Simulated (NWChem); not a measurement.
**Correlation energy of ethylene glycol (C₂H₆O₂)**

```xyz
10

O      1.3394    -0.5140     0.0167
C      0.6212     0.6720    -0.2370
C     -0.8180     0.2591    -0.4526
O     -1.3084    -0.4350     0.6556
H      2.2021    -0.2896     0.3758
H      0.6709     1.3635     0.6262
H      1.0037     1.2079    -1.1282
H     -1.4438     1.1528    -0.6069
H     -0.8765    -0.3479    -1.3802
H     -0.6229    -1.0811     0.8715
```
Charge 0, spin multiplicity 1.

Everything below was run with NWChem. Structure: optimised with PBE0/def2-SVP, a minimum by its harmonic frequencies. It is one conformer; others weren't searched.

Basis set: cc-pVDZ. Each correlation energy counts from its own Hartree-Fock reference.

The correlated methods keep 4 core orbitals frozen. Coupled-cluster values serve here as a point of comparison, not as the truth.

Order these methods by the correlation energy they give, lowest first: SCS-MP2, CCSD+T(CCSD), RI-MP2, CCSD.

CCSD+T(CCSD) (-716.8 mHa), CCSD (-699.2 mHa), RI-MP2 (-660.8 mHa), SCS-MP2 (-650.3 mHa)
